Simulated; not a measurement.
**MgF2: response to strain**

Aim: deform MgF2 (equal xy, yz and zx engineering shear strains of -3 %) and compute stress, forces and field gradients with LAPW, PAW and all-electron datasets made for the crystal.

Program: an electronic-structure code. Level of theory: DFT LDA, scalar-relativistic. These are calculated values, not measurements.

**1. The system as given**

Symmetry: P4_2/mnm, No. 136, tetragonal system. Conventional cell: a = 4.621 Å, b = 4.621 Å, c = 3.016 Å, α = 90.00°, β = 90.00°, γ = 90.00°. Mg (site symmetry mmm) is surrounded by 6 F at 1.98 Å. F (site symmetry m2m) is surrounded by 3 Mg at 1.98 Å.

As a file:

```
CELL_PARAMETERS angstrom
4.62130 0.00000 0.00000
0.00000 4.62130 0.00000
0.00000 0.00000 3.01590
ATOMIC_POSITIONS crystal
Mg 0.00000 0.00000 0.00000
Mg 0.50000 0.50000 0.50000
F 0.30280 0.30280 0.00000
F 0.19720 0.80280 0.50000
F 0.69720 0.69720 0.00000
F 0.80280 0.19720 0.50000
```

Atoms are numbered in the order of the input: Mg1, Mg2, F3, F4, F5, F6.

**2. After the deformation**

Space group P4_2/mnm before, C2/m after.

**3. Full-potential LAPW**

The input, input.yaml:

```yaml
crystal:
  lattice:
    - [4.6213, -0.0693195, -0.0693195]
    - [-0.0693195, 4.6213, -0.0693195]
    - [-0.0452385, -0.0452385, 3.0159]
  atoms:
    - { symbol: Mg, position: [0.0, 0.0, 0.0] }
    - { symbol: Mg, position: [0.5, 0.5, 0.5] }
    - { symbol: F, position: [0.3028, 0.3028, 0.0] }
    - { symbol: F, position: [0.1972, 0.8028, 0.5] }
    - { symbol: F, position: [0.6972, 0.6972, 0.0] }
    - { symbol: F, position: [0.8028, 0.1972, 0.5] }
kpoints:
  mp_grid: { grid: [5, 5, 7] }
  band_path:
    path:
      - [0.0, 0.0, 0.0]
      - [0.0, 0.0, 0.5]
      - [-0.49157743, 0.49157743, 0.5]
      - [-0.50842257, -0.49157743, 0.5]
      - [-0.5, -0.5, 0.5]
      - [0.0, 0.0, 0.0]
      - [-0.5, 0.5, 0.0]
      - [-0.5, 0.0, 0.5]
      - [0.0, 0.0, 0.0]
    npoints: 5
scf:
  occupations: { method: fermi_dirac, width: 0.02 }
hamiltonian:
  xc: lda
  pseudopotentials: { kind: all_electron, lapw: { basis_error: 0.001 } }
output:
  forces: true
  stress: true
  eigenvalues: true
```

On the command line:

```sh
$ dft run input.yaml --threads 2 --pin off --max-ram 8192MiB --backend cpu --events-out ev --progress --plain --runs-dir out
```

**4. PAW on the default files**

The input, input.yaml:

```yaml
crystal:
  lattice:
    - [4.6213, -0.0693195, -0.0693195]
    - [-0.0693195, 4.6213, -0.0693195]
    - [-0.0452385, -0.0452385, 3.0159]
  atoms:
    - { symbol: Mg, position: [0.0, 0.0, 0.0] }
    - { symbol: Mg, position: [0.5, 0.5, 0.5] }
    - { symbol: F, position: [0.3028, 0.3028, 0.0] }
    - { symbol: F, position: [0.1972, 0.8028, 0.5] }
    - { symbol: F, position: [0.6972, 0.6972, 0.0] }
    - { symbol: F, position: [0.8028, 0.1972, 0.5] }
kpoints:
  mp_grid: { grid: [5, 5, 7] }
scf:
  occupations: { method: fermi_dirac, width: 0.02 }
hamiltonian:
  xc: lda
  pseudopotentials: { kind: paw }
output:
  forces: true
  stress: true
  eigenvalues: true
  efg: { contact_densities: true }
```

**5. Datasets made for this crystal**

input.yaml: that of step 4 with these lines changed.

```diff
@@ -18,3 +18,3 @@
   xc: lda
-  pseudopotentials: { kind: paw }
+  pseudopotentials: { kind: all_electron, datasets: crystal }
 output:
```

(Steps that only read results are left out.)

What does the calculation give? Wanted: pressure; largest shear or deviatoric stress.

As calculated:

| quantity | value |
| --- | --- |
| pressure | LAPW -2.64, PAW -2.78, crystal datasets -2.64 GPa |
| largest shear or deviatoric stress (LAPW) | 3.02 GPa |

What this shows: The largest part of the stress beyond the pressure is 3.02 GPa in size, in the xy component; the atoms are carried along and not relaxed. No run of the undeformed cell stands beside it, so the pressure holds what the given cell had before the change. PAW: stress within 0.17 GPa of LAPW, forces within 3 meV/Å. Crystal datasets: stress within 0.01 GPa of LAPW, forces within 1 meV/Å.

Run times: 3 timed runs behind this (inputs of 6 atoms) needed 2.1 to 19 s of wall time each, on 2 threads of Intel Xeon Platinum 8488C (Sapphire Rapids). The hosts were shared, so the times are rough. The program was a development build.
